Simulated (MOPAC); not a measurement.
**GeF4 (tetrafluorogermane) at PM6-D3H4**

Aim: the vertical ionisation energy of GeF4 (tetrafluorogermane) at PM6-D3H4, from 2 runs. 

The results are computed with MOPAC 23.2.5.

3 further runs of the same task are left out: 3 set aside as unsound or not needed.

**1. The system as given**

GeF4 has 5 atoms, charge 0, and is taken as a singlet. As SMILES, `[F][Ge]([F])([F])[F]`. The shape was relaxed beforehand at PM6-D3H4.

Bond lengths: F1–Ge2 1.683 Å, Ge2–F3 1.683 Å, Ge2–F4 1.683 Å, Ge2–F5 1.683 Å. Angles: F1–Ge2–F3 109.5°, F1–Ge2–F4 109.5°, F1–Ge2–F5 109.5°, F3–Ge2–F4 109.5°, F3–Ge2–F5 109.5°, F4–Ge2–F5 109.4°.

**2. Vibrational wavenumbers at PM6-D3H4**

Contents of run.mop:

```
pm6-d3h4 thermo(200,600,200) charge=0 force threads=1 aux(precision=6)
F4Ge charge 0
[F][Ge]([F])([F])[F]
F     -0.443441 +1     0.088182 +1     1.615074 +1
Ge     0.011698 +1    -0.002688 +1    -0.002553 +1
F      1.283333 +1    -1.092764 +1    -0.166567 +1
F     -1.295691 +1    -0.523360 +1    -0.925447 +1
F      0.502241 +1     1.517162 +1    -0.533197 +1
```

Run with:

```console
$ mopac run.mop
```

run.out:

```text
MOPAC v23.2.5
PM6-D3H4 CALCULATION RESULTS
[...]
           Empirical Formula: F4 Ge  =     5 atoms
      MOLECULAR POINT GROUP   :   Td
[...]
 DIPOLE           X         Y         Z       TOTAL
 POINT-CHG.     0.000     0.000    -0.001     0.001
 HYBRID         0.000     0.000    -0.000     0.000
 SUM            0.000     0.001    -0.001     0.001
          GRADIENT NORM =   0.04039
[...]
          ZERO POINT ENERGY       5.129 KCAL/MOL
[...]
 FREQUENCY           143.87         Ge2 -- F 5         +25.0% ( 42.5%)      0.0%
[...]
 FREQUENCY           198.90         Ge2 -- F 3         +32.3% (102.9%)      0.1%
[...]
 FREQUENCY           628.20         Ge2 -- F 3         +25.0% ( 48.2%)    100.0%
[...]
 FREQUENCY           691.61         Ge2 -- F 5         +46.2% ( 75.4%)     93.5%
[...]
   TEMP. (K)   PARTITION FUNCTION   H.O.F.    ENTHALPY  HEAT CAPACITY ENTROPY
                                   KCAL/MOL   CAL/MOLE    CAL/K/MOL  CAL/K/MOL
 298.00  VIB.     0.1986D+02                  2187.2980    12.8483    13.2788
         ROT.     0.1093D+05                   888.2803     2.9808    21.4609
         INT.     0.2171D+06                  3075.5783    15.8291    34.7397
         TRA.     0.1751D+28                  1480.4672     4.9680    40.8961
         TOT.                     -283.960    4556.0455    20.7971    75.6358
 200.00  VIB.     0.5636D+01                  1050.3932    10.1640     8.6883
         ROT.     0.6011D+04                   596.1613     2.9808    20.2722
[...]
           FORCE CONSTANT IN CARTESIAN COORDINATES (Millidynes/A)
    ATOM   CHEMICAL       X               Y               Z
   NUMBER   SYMBOL  FORCE CONSTANT  FORCE CONSTANT  FORCE CONSTANT
      1       F        4.109154        0.167132        0.167132
      2      Ge        5.726239        5.726239        5.726239
      3       F        0.604822        3.671462        0.167133
      4       F        0.605894        1.041186        2.796338
      5       F        0.604687        1.044777        2.793954
[...]
 * JOB ENDED NORMALLY *
[...]
```

It took 0.06 s on 1 thread of Arm Neoverse N1, shared host.

**3. The doublet cation: the energy at PM6-D3H4**

Contents of mol.mop:

```
CHARGE=1 1SCF DISP DOUBLET PM6-D3H4 AUX(PRECISION=9) THREADS=1
F4Ge

F     -0.443441 +1     0.088182 +1     1.615074 +1
Ge     0.011698 +1    -0.002688 +1    -0.002553 +1
F      1.283333 +1    -1.092764 +1    -0.166567 +1
F     -1.295691 +1    -0.523360 +1    -0.925447 +1
F      0.502241 +1     1.517162 +1    -0.533197 +1
```

Run with:

```console
$ mopac mol.mop
```

mol.out:

```text
MOPAC v23.2.5
PM6-D3H4 CALCULATION RESULTS
[...]
           Empirical Formula: F4 Ge  =     5 atoms
      MOLECULAR POINT GROUP   :   Td
[...]
     SCF FIELD WAS ACHIEVED
[...]
                              SUM =         44.49781 KCAL/MOL = FINAL HEAT OF FORMATION
          TOTAL ENERGY            =      -1954.52152 EV
          ELECTRONIC ENERGY       =      -4098.15833 EV
          CORE-CORE REPULSION     =       2143.63681 EV
          COSMO AREA              =        101.34 SQUARE ANGSTROMS
          COSMO VOLUME            =         87.29 CUBIC ANGSTROMS
          IONIZATION POTENTIAL    =         19.938574 EV
          ALPHA SOMO LUMO (EV)    =        -19.939 -7.601
          BETA  SOMO LUMO (EV)    =        -19.952-13.952
          NO. OF ALPHA ELECTRONS  =         16
          NO. OF BETA  ELECTRONS  =         15
          MOLECULAR WEIGHT        =        148.5836         POINT GROUP:  Td
[...]
                             CARTESIAN COORDINATES
   1    F       -0.443441000     0.088182000     1.615074000
   2   Ge        0.011698000    -0.002688000    -0.002553000
   3    F        1.283333000    -1.092764000    -0.166567000
   4    F       -1.295691000    -0.523360000    -0.925447000
   5    F        0.502241000     1.517162000    -0.533197000
           Empirical Formula: F4 Ge  =     5 atoms
      MOLECULAR POINT GROUP   :   Td
[...]
              NET ATOMIC CHARGES AND DIPOLE CONTRIBUTIONS
  ATOM NO.   TYPE          CHARGE      No. of ELECS.   s-Pop       p-Pop
    1          F          -0.035055        7.0351     1.96746     5.06759
    2         Ge           1.789382        2.2106     1.03417     1.17645
    3          F          -0.038074        7.0381     1.96741     5.07066
    4          F          -0.358182        7.3582     1.96233     5.39586
    5          F          -0.358071        7.3581     1.96233     5.39574
 DIPOLE           X         Y         Z       TOTAL
 POINT-CHG.     1.250    -1.534     2.258     3.002
 HYBRID        -0.022     0.028    -0.043     0.056
 SUM            1.228    -1.506     2.215     2.946
[...]
                    (S**2)  =    0.757032
[...]
 * JOB ENDED NORMALLY *
[...]
```

Wall time 0.06 s (1 thread of Arm Neoverse N1, shared host).

**4. What came out**

Level: PM6-D3H4.

| quantity | value |
| --- | --- |
| run 2, PM6-D3H4: heat of formation | -284.0 kcal/mol |
| run 2, PM6-D3H4: lowest harmonic wavenumber | 144 cm⁻¹ |
| run 2, PM6-D3H4: highest harmonic wavenumber | 692 cm⁻¹ |
| run 2, PM6-D3H4: zero-point energy | 21.5 kJ/mol |
| doublet cation: total energy | -71.82734 Eh |
| doublet cation: HOMO energy (over α and β) | -19.94 eV |
| doublet cation: dispersion energy | -0.92 kJ/mol |
| doublet cation: heat of formation | 44.5 kcal/mol |
| doublet cation: ⟨S²⟩ | 0.757 |
| vertical ionisation energy (to the doublet cation) | 14.243 eV |

What this shows: The vertical ionisation energy comes to 14.24 eV (1374 kJ/mol). All 9 modes (run 2, PM6-D3H4) are real, so the shape is a minimum at this level.
